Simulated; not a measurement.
**Pt: a surface, (110), 1 layers**

What do the surfaces of Pt (110), 1 layers cost, and how tightly do they hold an electron? The runs shown use PAW and LAPW. Its runs: bulk cell relaxed (PAW); bulk in the slab's orientation (LAPW and PAW); the reference run (LAPW and PAW); no images along the normal (LAPW and PAW); no relativity (LAPW).

Program: an electronic-structure code. Level of theory: DFT PBE, with the methods named in each step. These are calculated values, not measurements.

## (1) The structure to begin with

It takes space group Fm-3m (No. 225, cubic). Conventional cell: a = 3.972 Å, b = 3.972 Å, c = 3.972 Å, α = 90.00°, β = 90.00°, γ = 90.00°. Pt (site symmetry m-3m) is surrounded by 12 Pt at 2.81 Å.

Coordinates:

```
CELL_PARAMETERS angstrom
0.00000 1.98577 1.98577
1.98577 0.00000 1.98577
1.98577 1.98577 0.00000
ATOMIC_POSITIONS crystal
Pt 0.00000 0.00000 0.00000
```

## (2) Bulk cell relaxed, PAW

input.yaml reads:

```yaml
crystal:
  lattice:
    - [0.0, 1.9857740511, 1.9857740511]
    - [1.9857740511, 0.0, 1.9857740511]
    - [1.9857740511, 1.9857740511, 0.0]
  atoms:
    - { symbol: Pt, position: [0.0, 0.0, 0.0] }
kpoints:
  mp_grid: { grid: [19, 19, 19] }
scf:
  occupations: { method: fermi_dirac, width: 0.1 }
hamiltonian:
  xc: pbe
  pseudopotentials: { kind: paw }
output:
  forces: true
  stress: true
relax:
  f_tol: 0.005
  max_steps: 40
  cell: {}
```

On the command line:

```
$ dft run input.yaml --threads 1 --pin off --max-ram 3584MiB --backend cpu --events-out ev --progress --plain --runs-dir out
```

Log:

```text
Engine: dft
Pseudopotentials: kind: paw
Pseudopotential: Pt, paw, valence charge 18, recommended cutoff 420 eV (normal)
Functional definition: PBE
  parameter kappa = 0.804
  parameter beta = 0.06672455060314922
  exchange = pbe_x(kappa = kappa, mu = beta*pi^2/3)
  correlation = pbe_c(beta = beta)
Crystal: 1 atoms, lattice volume = 15.661 Å³
Basis set: ecut = 420 eV, 331 PW (Γ), exchange–correlation on 40×40×40 points (8 copies of the dense FFT grid, shifted against one another)
Bands: 13, of which v1, the nominal top of the filled ones, is band 9 counted from 1 (8 counted from 0)
Symmetry: 48 space group operations
Space group: Fm-3m (ITA 225), of the structure as read, at distance tolerance 2.5e-5 Å
k-points: 220 of 6859
Non-local potential: Pt, projectors of the file, l = 0: 3, l = 1: 2, l = 2: 2, l = 3: 1
PAW form: soft (Blöchl's): semilocal exchange-correlation on the pseudo side does not see the compensation charge
PAW one-centre angular grid: Pt, 590 points (default); XC on 64 Gauss nodes
Initial density: superposition of atomic densities (neutral atoms: chi_scale 0, normalization atom), corrected by the library's trained network
Initial wavefunctions: pseudopotential atomic-orbital guess
Functional: x = pbe(κ = 0.804, μ = 0.2195149727645171), c = pbe(β = 0.06672455060314922)
SCF iter   1: F=—  HF=-12523.045815 eV  |F-HF|=—  |Δ(HF+E_count)|=         —  Δρ=3.09e-3  dr2=2.33e-4  ethr=1.77e-3  ⟨swp⟩=5.0  Hψ=15600  notcnv=0
preconditioner: auto → none  [metal: Δε(μ)=0.003 eV  Ē_g=13.846 eV  σ=0.100 eV  W_gap=0.01  n_scr=8 (ndim 8)  ℏωp=29.7 eV  f_vac=0.000  D(μ)=1.80/eV (n_scr^D=26)  sad-step TF]
SCF iter   2: F=—  HF=-12523.046280 eV  |F-HF|=—  |Δ(HF+E_count)|=   4.64e-4  Δρ=1.72e-3  dr2=7.79e-5  ethr=1.29e-6  ⟨swp⟩=2.4  Hψ=6374  notcnv=0
SCF iter   3: F=—  HF=-12523.046451 eV  |F-HF|=—  |Δ(HF+E_count)|=   1.72e-4  Δρ=1.64e-4  dr2=3.15e-6  ethr=4.33e-7  ⟨swp⟩=2.0  Hψ=3993  notcnv=0
SCF iter   4: F=—  HF=-12523.046451 eV  |F-HF|=—  |Δ(HF+E_count)|=   6.48e-7  Δρ=5.87e-5  dr2=1.23e-7  ethr=1.75e-8  ⟨swp⟩=2.1  Hψ=3875  notcnv=0
iter 5 did not close the SCF: its close was put off for the readings that it lacked (scf_convergence_deferred on its scf_iter line)
SCF iter   5: F=-12523.046451 eV  HF=-12523.046451 eV  |F-HF|=1.79e-8  |Δ(HF+E_count)|=   1.16e-7  Δρ=2.51e-5  dr2=5.64e-8  ethr=6.81e-10  ⟨swp⟩=2.0  Hψ=4895  notcnv=0
SCF iter   6: F=-12523.046451 eV  HF=-12523.046451 eV  |F-HF|=2.96e-10  |Δ(HF+E_count)|=   1.30e-9  Δρ=2.62e-6  dr2=6.22e-10  ethr=3.13e-10  ⟨swp⟩=2.2  Hψ=9391  notcnv=0
SCF 1 converged in 6 iterations: F = -12523.046451 eV  dr2 = 6.22e-10
relax step   1: F+E_penalty+E_count = -12523.04645086 eV  Δ(F+E_penalty+E_count) = +0.000e0 eV  max|allowed force component| = 0.000e0 eV/Å  Δτ_max = 0.0000 Å  P = +0.063 GPa  Ω = 15.661 Å³  (6 SCF iters, dr2 threshold 1.00e-7 eV, accepted)
Crystal: 1 atoms, lattice volume = 15.672 Å³
Initial density: handed on by an earlier stage of this run
Initial wavefunctions: those handed on with the density
iter 1 solved again at ethr=1.22e-9 eV; its pass at ethr=3.10e-3 eV (dr2=2.20e-7 eV) is discarded
SCF iter   1: F=—  HF=-12523.046444 eV  |F-HF|=—  |Δ(HF+E_count)|=         —  Δρ=5.00e-5  dr2=2.80e-7  ethr=1.22e-9  ⟨swp⟩=2.0  Hψ=18218  notcnv=0
preconditioner: auto → none  [metal: Δε(μ)=0.003 eV  Ē_g=13.840 eV  σ=0.100 eV  W_gap=0.01  n_scr=8 (ndim 8)  ℏωp=29.7 eV  f_vac=0.000  D(μ)=1.81/eV (n_scr^D=26)]
SCF iter   2: F=—  HF=-12523.046444 eV  |F-HF|=—  |Δ(HF+E_count)|=   3.33e-7  Δρ=2.38e-5  dr2=3.02e-8  ethr=1.22e-9  ⟨swp⟩=2.0  Hψ=3955  notcnv=0
SCF iter   3: F=-12523.046444 eV  HF=-12523.046444 eV  |F-HF|=7.13e-10  |Δ(HF+E_count)|=  4.51e-10  Δρ=9.76e-6  dr2=5.44e-9  ethr=5.46e-11  ⟨swp⟩=4.0  Hψ=8755  notcnv=0
SCF 2 converged in 3 iterations: F = -12523.046444 eV  dr2 = 5.44e-9
relax step   2: F+E_penalty+E_count = -12523.04644393 eV  Δ(F+E_penalty+E_count) = +6.928e-6 eV  max|allowed force component| = 0.000e0 eV/Å  Δτ_max = 0.0000 Å  P = -0.116 GPa  Ω = 15.672 Å³  energy of the carried Pulay correction = -5.041e-6 eV  (3 SCF iters, dr2 threshold 9.83e-9 eV, rejected (line search))
Crystal: 1 atoms, lattice volume = 15.665 Å³
iter 1 solved again at ethr=3.69e-10 eV; its pass at ethr=3.10e-3 eV (dr2=6.64e-8 eV) is discarded
SCF iter   1: F=—  HF=-12523.046450 eV  |F-HF|=—  |Δ(HF+E_count)|=         —  Δρ=2.62e-5  dr2=9.09e-8  ethr=3.69e-10  ⟨swp⟩=2.0  Hψ=18219  notcnv=0
preconditioner: auto → none  [metal: Δε(μ)=0.003 eV  Ē_g=13.845 eV  σ=0.100 eV  W_gap=0.01  n_scr=8 (ndim 8)  ℏωp=29.7 eV  f_vac=0.000  D(μ)=1.81/eV (n_scr^D=26)]
SCF iter   2: F=—  HF=-12523.046450 eV  |F-HF|=—  |Δ(HF+E_count)|=   3.04e-7  Δρ=1.14e-5  dr2=7.59e-9  ethr=3.69e-10  ⟨swp⟩=2.0  Hψ=4034  notcnv=0
SCF iter   3: F=—  HF=-12523.046450 eV  |F-HF|=—  |Δ(HF+E_count)|=   1.12e-9  Δρ=4.87e-6  dr2=1.34e-9  ethr=4.22e-11  ⟨swp⟩=2.6  Hψ=5083  notcnv=0
SCF iter   4: F=—  HF=-12523.046450 eV  |F-HF|=—  |Δ(HF+E_count)|=  5.46e-11  Δρ=1.60e-6  dr2=1.41e-10  ethr=7.45e-12  ⟨swp⟩=1.0  Hψ=2860  notcnv=0
SCF iter   5: F=-12523.046450 eV  HF=-12523.046450 eV  |F-HF|=7.28e-12  |Δ(HF+E_count)|=  1.46e-11  Δρ=2.41e-7  dr2=3.25e-12  ethr=1.00e-12  ⟨swp⟩=4.0  Hψ=11714  notcnv=0
SCF 3 converged in 5 iterations: F = -12523.046450 eV  dr2 = 3.25e-12
relax step   3: F+E_penalty+E_count = -12523.04644987 eV  Δ(F+E_penalty+E_count) = +9.907e-7 eV  max|allowed force component| = 0.000e0 eV/Å  Δτ_max = 0.0000 Å  P = -0.000 GPa  Ω = 15.665 Å³  energy of the carried Pulay correction = -1.770e-6 eV  (5 SCF iters, accepted)
Initial wavefunctions: pseudopotential atomic-orbital guess (no wavefunctions were taken with the density)
iter 1 solved again at ethr=8.60e-9 eV; its pass at ethr=3.10e-3 eV (dr2=1.55e-6 eV) is discarded
SCF iter   1: F=—  HF=-12523.046450 eV  |F-HF|=—  |Δ(HF+E_count)|=         —  Δρ=2.58e-7  dr2=4.33e-12  ethr=8.60e-9  ⟨swp⟩=3.0  Hψ=23174  notcnv=0
eigensolver tolerance schedule: the retry pair's looser diagonalisation over-reported the residual by 357814.14 of it (diagonalisation noise at 130.03 of the residual, at the tolerance the schedule requests for it); recorded, not acted on — ethr = c·dr2/N_el stays at c = 1.0e-1
SCF iter   2: F=-12523.046450 eV  HF=-12523.046450 eV  |F-HF|=3.64e-12  |Δ(HF+E_count)|=   2.81e-7  Δρ=2.09e-7  dr2=6.50e-12  ethr=1.00e-12  ⟨swp⟩=6.0  Hψ=12868  notcnv=0
SCF 4 converged in 2 iterations: F = -12523.046450 eV  dr2 = 6.50e-12
relax step   4: F+E_penalty+E_count = -12523.04644987 eV  Δ(F+E_penalty+E_count) = +9.095e-12 eV  max|allowed force component| = 0.000e0 eV/Å  Δτ_max = 0.0000 Å  P = +0.000 GPa  Ω = 15.665 Å³  stress off target by 7.72e-5 GPa  SCF on the basis re-selected at this cell (its energy is not comparable with the rows above)  (2 SCF iters)
basis re-selected at this cell: Δ(F+E_penalty+E_count) = +9.095e-12 eV, ΔP = +0.000 GPa vs the last step (what re-selecting the basis moved, of the pressure what is left beyond the Pulay correction that the steps carried, after the strain that the cell walked since its last selection, with what the two solves' SCF thresholds leave and, on support functions, any second-order correction that the steps lacked; it is no measure of the basis error at this ecutwfc). This SCF's stress stands 7.72e-5 GPa from its target on what of the cell is left free (relax.cell.stress_tol is 5.00e-2 GPa) and its largest allowed force component is 0.00e0 eV/Å (relax.f_tol is 5.00e-3 eV/Å): within both
SCF converged after 2 iterations
Free energy (F): -12523.046450 eV
Harris-Foulkes:  -12523.046450 eV  (|F-HF|=3.64e-12)
Internal energy: -12522.989589 eV  (E = F + TS)
E sigma→0 (E₀):  -12523.018019 eV
Entropy (-TS):   -0.056861 eV (-56.861 meV/atom)
Fermi energy:    22.248596 eV
--- Per-component energies (eV) ---
  E_band       = -145.919074
  E_kinetic    = 636.978913
  E_local      = -1511.263511  (includes V_loc(G=0)·N_el)
  E_nonlocal   = 199.823256
  E_hartree    = 559.702419
  E_xc         = -261.580531
  E_vxc        = -302.573624  (∫ρ·V_xc dr)
  E_paw        = -9453.898118  (= ΣΔE_a)
  E_vpaw       = -288.289256  (= ΣTr[D̂ρ^β])
  E_aug_tail   = 0.000203  (compensation charges beyond the density's cutoff)
  E_ewald      = -2692.752219
  E_smearing   = -0.056861  (= −TS)
  E_closure    = 0.000000  (closes the sum)
  Σ components = -12523.046450   (vs F -12523.046450, Δ=0.00e0)
--- Forces (eV/Å), atoms counted from 1 ---
  atom   1  Pt     0.00000000    -0.00000000    -0.00000000
  max |Σ_I F_I| component: 2.37e-30 eV/Å
--- Stress (GPa, compression-positive) ---
        0.000077      -0.000000      -0.000000
       -0.000000       0.000077      -0.000000
       -0.000000      -0.000000       0.000077
  P = ⅓ Tr σ = 0.0001 GPa (0.001 kbar)
--- Relaxed structure (3 steps of the walk, 2 accepted, 1 SCFs on fresh bases) ---
  F+E_penalty+E_count = -12523.04644987 eV   max|allowed force component| = 0.000e0 eV/Å   (the final SCF, on the basis selected at the relaxed cell)
  cell:  # Å, volume = 15.6650 Å³
    - [5.732293537007537e-35, 1.985942644412539, 1.985942644412539]
    - [1.985942644412539, 2.2929174148030154e-34, 1.985942644412539]
    - [1.985942644412539, 1.985942644412539, 2.35660956521421e-34]
  atoms:
    - { symbol: Pt, position: [0.0, 0.0, 0.0] }
```

It took 5.2 s on 1 thread of Intel Xeon Platinum 8488C (Sapphire Rapids), shared host; peak memory 0.38 GiB.

Step by step:

```tsv
step	energy from step 1 (eV/cell)	largest force component (eV/Å)	pressure (GPa)	volume (Å³)
1	0.0000	0.0000	0.06	15.66
2x	0.0000	0.0000	-0.12	15.67
3	0.0000	0.0000	0.00	15.66
4	0.0000	0.0000	0.00	15.66
```

Step 1 is the start. Step 4 repeats the geometry before on a plane-wave basis chosen anew for that cell, so the energy can jump there without any move; the table keeps such jumps. 1 step was tried and not accepted (marked x).

| input's cell | before | after | change |
| --- | --- | --- | --- |
| a (Å) | 2.808 | 2.809 | +0.0 % |
| b (Å) | 2.808 | 2.809 | +0.0 % |
| c (Å) | 2.808 | 2.809 | +0.0 % |
| volume (Å³/atom) | 15.66 | 15.66 | +0.0 % |

## (3) Bulk in the slab's orientation, LAPW

input.yaml reads:

```yaml
crystal:
  lattice:
    - [-1.9859426444, 1.9859426444, 0.0]
    - [0.0, 0.0, 3.9718852888]
    - [1.9859426444, 1.9859426444, 0.0]
  atoms:
    - { symbol: Pt, position: [0.0, 0.0, 0.0] }
    - { symbol: Pt, position: [0.5, 0.5, 0.5] }
kpoints:
  mp_grid: { grid: [14, 10, 14] }
scf:
  occupations: { method: fermi_dirac, width: 0.1 }
hamiltonian:
  xc: pbe
  pseudopotentials: { kind: all_electron, lapw: { basis_error: 0.001 } }
output:
  forces: true
  stress: true
  eigenvalues: true
```

On the command line:

```
$ dft run input.yaml --threads 1 --pin off --max-ram 3584MiB --backend cpu --events-out ev --progress --plain --runs-dir out
```

Log, shortened:

```text
LAPW: plane waves up to 8.298 Å⁻¹, error target 1.0e-3 eV per atom; small_component_spin mean_spin; Pt in spheres of 1.404 Å, 42 of its electrons in bands, Dirac shells []
[...]
Pseudopotentials: kind: all_electron
Pseudopotential: Pt, LAPW, valence charge 42, Koelling and Harmon's equation, gaussian nucleus
Functional definition: PBE
[...]
Crystal: 2 atoms, lattice volume = 31.330 Å³
Basis set: ecut = 262.3312117113821 eV, 319 PW (Γ), exchange–correlation at level 2
Bands: 51, of which v1, the nominal top of the filled ones, is band 42 counted from 1 (41 counted from 0)
Symmetry: 32 space group operations
Space group: Fm-3m (ITA 225), of the structure as read, at distance tolerance 3.2e-5 Å
k-points: 216 of 1960
[...]
SCF iter   1: F=—  HF=-1001915.391666 eV  |F-HF|=—  |Δ(HF+E_count)|=         —  Δρ=2.95e-2  dr2=1.43e-1  ethr=1.70e-4  ⟨swp⟩=3.0  Hψ=69036  notcnv=0
[...]
the basis was enlarged: its passes take 343.6 KiB over the memory plan, 1 of 1 planned eigensolver slots
[...]
SCF iter   8: F=-1001914.711143 eV  HF=-1001914.711143 eV  |F-HF|=4.74e-8  |Δ(HF+E_count)|=   1.49e-7  Δρ=1.82e-5  dr2=9.17e-8  ethr=1.37e-9  ⟨swp⟩=2.0  Hψ=32136  notcnv=0
[...]
SCF converged after 8 iterations
Free energy (F): -1001914.711143 eV
[...]
E sigma→0 (E₀):  -1001914.655051 eV
Entropy (-TS):   -0.112184 eV (-56.092 meV/atom)
Fermi energy:    27.530259 eV
[...]
--- Forces (eV/Å), atoms counted from 1 ---
  atom   1  Pt    -0.00000000     0.00000000     0.00000000
  atom   2  Pt    -0.00000000    -0.00000000     0.00000000
[...]
--- Stress (GPa, compression-positive) ---
       -0.163841      -0.000000       0.000000
       -0.000000      -0.163841       0.000000
        0.000000       0.000000       0.123475
  P = ⅓ Tr σ = -0.0681 GPa (-0.681 kbar)
--- Band table (eV; the first three rows and the last of 216) ---
[...]
```

Run time: 70 s. Hardware: 1 thread of Intel Xeon Platinum 8488C (Sapphire Rapids), shared host; peak memory 0.93 GiB.

This run gives: pressure -0.07 GPa; no gap.

## (4) Bulk in the slab's orientation, PAW

Changes to input.yaml since step 3:

```diff
@@ -14,3 +14,3 @@
   xc: pbe
-  pseudopotentials: { kind: all_electron, lapw: { basis_error: 0.001 } }
+  pseudopotentials: { kind: paw }
 output:
```

On the command line:

```
$ dft run input.yaml --threads 1 --pin off --max-ram 3584MiB --backend cpu --events-out ev --progress --plain --runs-dir out
```

Log, shortened:

```text
[...]
Pseudopotentials: kind: paw
Pseudopotential: Pt, paw, valence charge 18, recommended cutoff 420 eV (normal)
Functional definition: PBE
[...]
Crystal: 2 atoms, lattice volume = 31.330 Å³
Basis set: ecut = 420 eV, 633 PW (Γ), exchange–correlation on 40×54×40 points (8 copies of the dense FFT grid, shifted against one another)
Bands: 22, of which v1, the nominal top of the filled ones, is band 18 counted from 1 (17 counted from 0)
Symmetry: 32 space group operations
Space group: Fm-3m (ITA 225), of the structure as read, at distance tolerance 3.2e-5 Å
k-points: 216 of 1960
[...]
SCF iter   1: F=—  HF=-25046.091223 eV  |F-HF|=—  |Δ(HF+E_count)|=         —  Δρ=3.05e-3  dr2=4.71e-4  ethr=1.77e-3  ⟨swp⟩=4.9  Hψ=18154  notcnv=0
[...]
SCF iter   6: F=-25046.093935 eV  HF=-25046.093935 eV  |F-HF|=1.24e-10  |Δ(HF+E_count)|=  9.79e-10  Δρ=2.66e-6  dr2=1.72e-9  ethr=4.12e-11  ⟨swp⟩=1.9  Hψ=15011  notcnv=0
[...]
SCF converged after 6 iterations
Free energy (F): -25046.093935 eV
[...]
E sigma→0 (E₀):  -25046.037820 eV
Entropy (-TS):   -0.112230 eV (-56.115 meV/atom)
Fermi energy:    22.250246 eV
[...]
--- Forces (eV/Å), atoms counted from 1 ---
  atom   1  Pt    -0.00000000    -0.00000000     0.00000000
  atom   2  Pt     0.00000000    -0.00000000     0.00000000
[...]
--- Stress (GPa, compression-positive) ---
       -0.123109       0.000000       0.000000
        0.000000      -0.123109       0.000000
        0.000000      -0.000000       0.162893
  P = ⅓ Tr σ = -0.0278 GPa (-0.278 kbar)
--- Band table (eV; the first three rows and the last of 216) ---
  k-point 0: bands = ["-76.1232", "-76.0866", "-30.5284", "-30.2966", "-30.2966", "-30.1410", "-30.1410", "-30.1391", "12.4318", "15.5590", "15.9961", "18.6718", "18.6727", "18.6727", "20.7009", "20.7023", "22.2423", "22.7035", "22.7035", "24.0853", "30.7281", "33.5168"]
[...]
```

Wall time 4.3 s (1 thread of Intel Xeon Platinum 8488C (Sapphire Rapids), shared host); peak memory 0.42 GiB.

Result: pressure -0.03 GPa; no gap.

## (5) The slab

The slab cell holds 1 atoms: a = 2.809 Å, b = 3.972 Å, c = 16.000 Å, α = 90.00°, β = 90.00°, γ = 90.00°.

(Part 1 of 2 ends here.)
